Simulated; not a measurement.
# CrMo3: a scan of the volume, part 2 of 3

The task, for CrMo3: follow energy and moments against volume.

DFT PBEsol, scalar-relativistic, plane waves, PAW. The steps go on from the part before.

## 7. V/V0 = 1.1, start: large parallel starting moments

input.yaml reads:

```yaml
crystal:
  lattice:
    - [4.0036778034, 0.0, 0.0]
    - [0.0, 4.0036778034, 0.0]
    - [0.0, 0.0, 4.0036778034]
  atoms:
    - { symbol: Mo, position: [0.0, 0.5, 0.5] }
    - { symbol: Mo, position: [0.5, 0.0, 0.5] }
    - { symbol: Mo, position: [0.5, 0.5, 0.0] }
    - { symbol: Cr, position: [0.0, 0.0, 0.0], spin: 4.5 }
basis:
  ecutwfc: 420
kpoints:
  mp_grid: { grid: [12, 12, 12] }
hamiltonian:
  xc: pbesol
scf:
  occupations: { method: gaussian, width: 0.1 }
  lower_state_search: "off"
output:
  forces: true
  stress: true
  eigenvalues: true
  populations: true
magnetization:
  spin_polarized: true
```

Command:

```sh
$ dft run input.yaml --threads 2 --pin off --max-ram 4096MiB --backend cpu --events-out ev --progress --plain --runs-dir out
```

Log:

```text
Warning: RAYON_NUM_THREADS=2 ignored (pool sized by the plan → 2); use --threads N
Engine: dft, aarch64-unknown-linux-gnu
Pseudopotentials: kind: paw
Pseudopotential: Mo, paw, valence charge 14, recommended cutoff 420 eV (normal), Mo.paw
Pseudopotential: Cr, paw, valence charge 14, recommended cutoff 420 eV (normal), Cr.paw
Functional definition: PBEsol
  exchange = pbesol_x
  correlation = pbesol_c
Crystal: 4 atoms, lattice volume = 64.177 Å³
Basis set: ecut = 420 eV, 1237 PW (Γ), exchange–correlation on 54×54×54 points (8 copies of the dense FFT grid, shifted against one another)
Bands: 37, of which v1, the nominal top of the filled ones, is band 28 counted from 1 (27 counted from 0)
Symmetry: 48 space group operations
Space group: Pm-3m (ITA 221), of the structure as read, at distance tolerance 4.0e-5 Å
Magnetic group: BNS 221.92 (UNI 1594), of the structure as read, at distance tolerance 4.0e-5 Å
k-points: 84 of 1728
Non-local potential: Mo, projectors of the file, l = 0: 3, l = 1: 2, l = 2: 2, l = 3: 1
Non-local potential: Cr, projectors of the file, l = 0: 3, l = 1: 2, l = 2: 3, l = 3: 1
PAW form: soft (Blöchl's): semilocal exchange-correlation on the pseudo side does not see the compensation charge
PAW frozen core: Mo, regenerated for the run's functional, and the local potential with it (the file was generated under x = pbe(κ = 0.804, μ = 0.2195149727645171), c = pbe(β = 0.06672455060314922))
PAW frozen core: Cr, regenerated for the run's functional, and the local potential with it (the file was generated under x = pbe(κ = 0.804, μ = 0.2195149727645171), c = pbe(β = 0.06672455060314922))
PAW one-centre angular grid: Mo, 590 points (default); XC on 64 Gauss nodes
PAW one-centre angular grid: Cr, 590 points (default); XC on 64 Gauss nodes
Initial density: superposition of atomic densities (chi_scale 0.1, normalization cell, long waves kept (reshape's long-wave potential 0.00 eV rms))
Starting moments: Σ|m| = 4.5 μB on 1 of 4 sites
Initial wavefunctions: pseudopotential atomic-orbital guess
Functional: x = pbesol(κ = 0.804, μ = 0.12345679012345678), c = pbesol(β = 0.046)
SCF iter   1: F=—  HF=-18042.563664 eV  |F-HF|=—  |Δ(HF+E_count)|=         —  Δρ=8.11e-2 (↑8.11e-2 ↓6.56e-2)  dr2=1.04e1  dr2_m=1.17e0  M=3.164 μB ∫|m|=3.232 μB  β_m=0.30  ethr=3.10e-3  ⟨swp⟩=4.9  Hψ=19728  notcnv=0
preconditioner: auto → Kerker (q_TF=auto, 2.667 Å⁻¹)  [metal: Δε(μ)=0.009 eV  Ē_g=4.788 eV  σ=0.100 eV  W_gap=0.05  n_scr=18 (ndim 8)  ℏωp=22.7 eV  f_vac=0.000  D(μ)=4.98/eV (n_scr^D=56)]
spin=Collinear: Kerker preconditioning applied to the charge; magnetization (m = ρ↑ − ρ↓) channel mixes plain (no charge-response kernel on spin).
SCF iter   2: F=—  HF=-18040.666372 eV  |F-HF|=—  |Δ(HF+E_count)|=    1.90e0  Δρ=6.43e-2 (↑6.43e-2 ↓4.92e-2)  dr2=4.75e0  dr2_m=9.60e-1  M=3.248 μB ∫|m|=3.306 μB  β_m=0.30  ethr=3.10e-3  ⟨swp⟩=2.2  Hψ=10673  notcnv=0  defer=358
SCF iter   3: F=—  HF=-18039.101881 eV  |F-HF|=—  |Δ(HF+E_count)|=    1.56e0  Δρ=3.08e-2 (↑2.91e-2 ↓3.08e-2)  dr2=7.43e-2  dr2_m=4.84e-1  M=3.488 μB ∫|m|=3.522 μB  β_m=0.30  ethr=3.10e-3  ⟨swp⟩=2.5  Hψ=11659  notcnv=0  defer=360
SCF iter   4: F=—  HF=-18039.180956 eV  |F-HF|=—  |Δ(HF+E_count)|=   7.91e-2  Δρ=3.11e-2 (↑3.11e-2 ↓2.34e-2)  dr2=1.10e-1  dr2_m=4.19e-1  M=3.292 μB ∫|m|=3.344 μB  β_m=0.30  ethr=1.33e-4  ⟨swp⟩=2.3  Hψ=12172  notcnv=0  defer=365
SCF iter   5: F=—  HF=-18039.239875 eV  |F-HF|=—  |Δ(HF+E_count)|=   5.89e-2  Δρ=2.15e-2 (↑1.76e-2 ↓2.15e-2)  dr2=3.54e-2  dr2_m=2.23e-1  M=3.213 μB ∫|m|=3.282 μB  β_m=0.30  ethr=1.33e-4  ⟨swp⟩=2.5  Hψ=9286  notcnv=0  defer=365
SCF iter   6: F=—  HF=-18039.273936 eV  |F-HF|=—  |Δ(HF+E_count)|=   3.41e-2  Δρ=1.77e-2 (↑1.61e-2 ↓1.77e-2)  dr2=4.83e-3  dr2_m=1.68e-1  M=3.095 μB ∫|m|=3.179 μB  β_m=0.30  ethr=6.32e-5  ⟨swp⟩=2.1  Hψ=7431  notcnv=0  defer=365
SCF iter   7: F=—  HF=-18039.301262 eV  |F-HF|=—  |Δ(HF+E_count)|=   2.73e-2  Δρ=1.50e-2 (↑1.32e-2 ↓1.50e-2)  dr2=3.25e-3  dr2_m=1.17e-1  M=3.007 μB ∫|m|=3.101 μB  β_m=0.30  ethr=8.63e-6  ⟨swp⟩=2.0  Hψ=10787  notcnv=0  defer=365
Mixer restart at iter 7: flushing history
spin-set hold released at iteration 7 (the charge has settled, or the pull on large starting moments outlasts its swing): the magnetisation degrees of freedom join the quasi-Newton model from the next iteration; the mixer history was flushed
SCF iter   8: F=—  HF=-18039.320890 eV  |F-HF|=—  |Δ(HF+E_count)|=   1.96e-2  Δρ=1.56e-2 (↑1.56e-2 ↓1.19e-2)  dr2=1.24e-2  dr2_m=1.11e-1  M=2.888 μB ∫|m|=2.999 μB  β_m=0.65  ethr=5.81e-6  ⟨swp⟩=2.1  Hψ=9118  notcnv=0  defer=365
SCF iter   9: F=—  HF=-18039.350146 eV  |F-HF|=—  |Δ(HF+E_count)|=   2.93e-2  Δρ=1.06e-2 (↑7.65e-3 ↓1.06e-2)  dr2=1.35e-2  dr2_m=4.83e-2  M=2.749 μB ∫|m|=2.883 μB  β_m=0.20  ethr=5.81e-6  ⟨swp⟩=2.3  Hψ=10896  notcnv=0  defer=364
SCF iter  10: F=—  HF=-18039.366876 eV  |F-HF|=—  |Δ(HF+E_count)|=   1.67e-2  Δρ=8.36e-3 (↑5.86e-3 ↓8.36e-3)  dr2=1.02e-2  dr2_m=2.94e-2  M=2.603 μB ∫|m|=2.763 μB  β_m=0.44  ethr=5.81e-6  ⟨swp⟩=2.0  Hψ=7978  notcnv=0  defer=360
SCF iter  11: F=—  HF=-18039.392239 eV  |F-HF|=—  |Δ(HF+E_count)|=   2.54e-2  Δρ=3.43e-3 (↑2.73e-3 ↓3.43e-3)  dr2=1.59e-3  dr2_m=5.42e-3  M=2.215 μB ∫|m|=2.447 μB  β_m=0.71  ethr=5.81e-6  ⟨swp⟩=2.4  Hψ=10260  notcnv=0  defer=355
SCF iter  12: F=—  HF=-18039.398124 eV  |F-HF|=—  |Δ(HF+E_count)|=   5.89e-3  Δρ=7.24e-4 (↑6.40e-4 ↓7.24e-4)  dr2=1.23e-3  dr2_m=5.98e-5  M=1.924 μB ∫|m|=2.191 μB  β_m=0.85  ethr=2.84e-6  ⟨swp⟩=2.4  Hψ=11838  notcnv=0  defer=351
SCF iter  13: F=—  HF=-18039.398120 eV  |F-HF|=—  |Δ(HF+E_count)|=   4.51e-6  Δρ=2.23e-4 (↑2.15e-4 ↓2.23e-4)  dr2=2.26e-5  dr2_m=2.33e-5  M=1.915 μB ∫|m|=2.170 μB  β_m=0.93  ethr=2.20e-6  ⟨swp⟩=1.4  Hψ=6575  notcnv=0  defer=339
SCF iter  14: F=—  HF=-18039.398139 eV  |F-HF|=—  |Δ(HF+E_count)|=   1.92e-5  Δρ=6.75e-5 (↑6.75e-5 ↓4.77e-5)  dr2=5.09e-7  dr2_m=1.85e-6  M=1.927 μB ∫|m|=2.168 μB  β_m=0.96  ethr=4.03e-8  ⟨swp⟩=2.1  Hψ=7827  notcnv=0  defer=336
SCF iter  15: F=—  HF=-18039.398141 eV  |F-HF|=—  |Δ(HF+E_count)|=   1.94e-6  Δρ=1.59e-5 (↑1.16e-5 ↓1.59e-5)  dr2=6.21e-7  dr2_m=1.99e-8  M=1.924 μB ∫|m|=2.164 μB  β_m=0.98  ethr=9.08e-10  ⟨swp⟩=2.5  Hψ=10869  notcnv=0  defer=336
iter 16 met the thresholds in force, and the SCF goes on: an eigenvalue changes by 1.14 meV, over its tolerance of 0.50 meV (output.eigenvalues, Limitations)
SCF iter  16: F=-18039.398141 eV  HF=-18039.398141 eV  |F-HF|=3.49e-8  |Δ(HF+E_count)|=   1.50e-9  Δρ=6.74e-6 (↑6.74e-6 ↓1.68e-6)  dr2=3.52e-8  dr2_m=7.08e-9  M=1.924 μB ∫|m|=2.163 μB  β_m=0.93  ethr=1.79e-10  ⟨swp⟩=7.1  Hψ=23066  notcnv=0
iter 17 met the thresholds in force, and the SCF goes on: an eigenvalue changes by 0.62 meV, over its tolerance of 0.50 meV (output.eigenvalues, Limitations)
SCF iter  17: F=-18039.398141 eV  HF=-18039.398141 eV  |F-HF|=1.17e-8  |Δ(HF+E_count)|=   1.42e-9  Δρ=2.52e-6 (↑2.52e-6 ↓1.09e-6)  dr2=1.20e-8  dr2_m=3.10e-10  M=1.924 μB ∫|m|=2.163 μB  β_m=1.00  ethr=6.29e-11  ⟨swp⟩=1.7  Hψ=17107  notcnv=0
Mixer restart at iter 17: flushing history
SCF iter  18: F=-18039.398138 eV  HF=-18039.398141 eV  |F-HF|=3.63e-6  |Δ(HF+E_count)|=   1.94e-7  Δρ=3.92e-5 (↑3.92e-5 ↓2.28e-5)  dr2=3.77e-6  dr2_m=4.59e-8  M=1.924 μB ∫|m|=2.163 μB  β_m=1.00  ethr=2.15e-11  ⟨swp⟩=2.0  Hψ=10652  notcnv=0  κ⁻¹=1.0e0(r=1)
SCF iter  19: F=-18039.398141 eV  HF=-18039.398141 eV  |F-HF|=9.46e-11  |Δ(HF+E_count)|=   1.95e-7  Δρ=1.97e-7 (↑1.97e-7 ↓1.52e-7)  dr2=1.23e-10  dr2_m=4.28e-12  M=1.924 μB ∫|m|=2.163 μB  ethr=2.15e-11  ⟨swp⟩=1.2  Hψ=17588  notcnv=0
SCF 1 converged in 19 iterations: F = -18039.398141 eV  dr2 = 1.23e-10
SCF converged after 19 iterations
an eigenvalue changed by more than its tolerance at an iteration that met the thresholds in force, so the SCF went on 2 times, its first undamped step at iteration 17: the last check found none over its tolerance
Magnetization: 1.9243 μB (28.9621 up, 27.0379 down)
Absolute magnetization: 2.1646 μB (∫|ρ↑−ρ↓|, with the PAW one-centre terms)
Spin contamination: 0.2390 ħ² per cell (⟨S²⟩ above its minimum at these occupations)
Per-site moments (μB) at R_I (Å): [(-0.030200762938575643, 1.1677989363439578), (-0.03020076293857579, 1.1677989363439578), (-0.03020076293857534, 1.1677989363439578), (1.8761321740948413, 1.1677989363439578)]
Free energy (F): -18039.398141 eV
Harris-Foulkes:  -18039.398141 eV  (|F-HF|=9.46e-11)
Internal energy: -18039.366875 eV  (E = F + TS)
E sigma→0 (E₀):  -18039.382508 eV
Entropy (-TS):   -0.031266 eV (-7.817 meV/atom)
Fermi energy:    18.197084 eV
--- Per-component energies (eV) ---
  E_band       = -416.431298
  E_kinetic    = 1655.792130
  E_local      = -3878.152226  (includes V_loc(G=0)·N_el)
  E_nonlocal   = 515.401491
  E_hartree    = 1410.695473
  E_xc         = -681.390222
  E_vxc        = -857.090627  (∫ρ·V_xc dr)
  E_paw        = -10598.447223  (= ΣΔE_a)
  E_vpaw       = -673.773127  (= ΣTr[D̂ρ^β])
  E_aug_tail   = 0.000491  (compensation charges beyond the density's cutoff)
  E_ewald      = -6464.054686
  E_core_change = 0.787898  (= ΣΔE_core)
  E_smearing   = -0.031266  (= −TS)
  E_closure    = -0.000000  (closes the sum)
  Σ components = -18039.398141   (vs F -18039.398141, Δ=0.00e0)
--- Forces (eV/Å), atoms counted from 1 ---
  atom   1  Mo     0.00000000     0.00000000    -0.00000000
  atom   2  Mo     0.00000000    -0.00000000     0.00000000
  atom   3  Mo     0.00000000     0.00000000     0.00000000
  atom   4  Cr    -0.00000000     0.00000000    -0.00000000
  max |Σ_I F_I| component: 8.31e-29 eV/Å
--- Stress (GPa, compression-positive) ---
      -17.357236       0.000000       0.000000
       -0.000000     -17.357236       0.000000
        0.000000       0.000000     -17.357236
  P = ⅓ Tr σ = -17.3572 GPa (-173.572 kbar)
--- Band table (eV; the first three rows and the last of 168) ---
  k-point 0 ↑: bands = ["-53.7574", "-42.4626", "-42.2411", "-42.2411", "-25.2106", "-25.2106", "-25.2106", "-16.8768", "-16.8768", "-16.8768", "-16.3325", "-16.3325", "-16.3325", "-16.0232", "-16.0232", "-16.0232", "11.3248", "13.1471", "13.8826", "13.8826", "14.3185", "14.3185", "14.3185", "17.3387", "17.3387", "17.3387", "19.0845", "19.0845", "20.8449", "20.8449", "20.8449", "21.1833", "21.1833", "21.5170", "21.5170", "21.5170", "22.1510"]
  k-point 1 ↑: bands = ["-53.7574", "-42.4593", "-42.2445", "-42.2411", "-25.2105", "-25.2105", "-25.2105", "-16.8688", "-16.8688", "-16.8643", "-16.3354", "-16.3354", "-16.3339", "-16.0398", "-16.0295", "-16.0295", "11.4136", "13.2155", "13.9214", "13.9544", "14.3583", "14.3785", "14.3785", "17.2730", "17.3814", "17.3814", "19.0147", "19.0980", "20.3103", "20.3103", "20.8344", "20.9763", "21.1593", "21.3355", "21.6097", "21.6097", "22.0371"]
  k-point 2 ↑: bands = ["-53.7574", "-42.4497", "-42.2543", "-42.2410", "-25.2103", "-25.2102", "-25.2102", "-16.8460", "-16.8460", "-16.8273", "-16.3442", "-16.3442", "-16.3375", "-16.0882", "-16.0467", "-16.0467", "11.6740", "13.4120", "14.0286", "14.1612", "14.4762", "14.5570", "14.5570", "17.0843", "17.5075", "17.5075", "18.8115", "19.1369", "19.4778", "19.4778", "20.3989", "20.8078", "20.8846", "21.0761", "21.3269", "21.3269", "21.7286"]
  k-point 83 ↓: bands = ["-51.8787", "-42.3361", "-42.3361", "-42.3361", "-23.3674", "-23.3674", "-23.3674", "-17.1949", "-16.8183", "-16.8183", "-16.8183", "-16.0769", "-16.0769", "-16.0769", "-16.0687", "-16.0687", "13.5528", "14.1872", "14.1872", "14.1872", "17.3146", "17.3146", "17.3146", "17.7661", "17.7661", "17.7661", "18.2211", "18.2211", "19.2828", "19.2828", "19.2828", "19.7630", "21.4101", "21.4101", "21.4101", "21.5421", "21.5421"]
--- Löwdin populations: 4 sites ---
  site symbol       q [e]    m [muB]
     0     Mo     13.9932    -0.0512
     1     Mo     13.9932    -0.0512
     2     Mo     13.9932    -0.0512
     3     Cr     13.6982     2.0541
  spilling = 0.005756 (of n_electrons = 56.000000)
```

Wall time 55 s (2 threads of Arm Neoverse N1, shared host); peak memory 0.54 GiB.

Read-out: -4509.8456 eV/atom at zero smearing, pressure -17.36 GPa and no gap on the mesh. Site moments in spheres: Cr +1.88 μB; cell moment 1.92 μB.

(Part 2 of 3 ends here.)
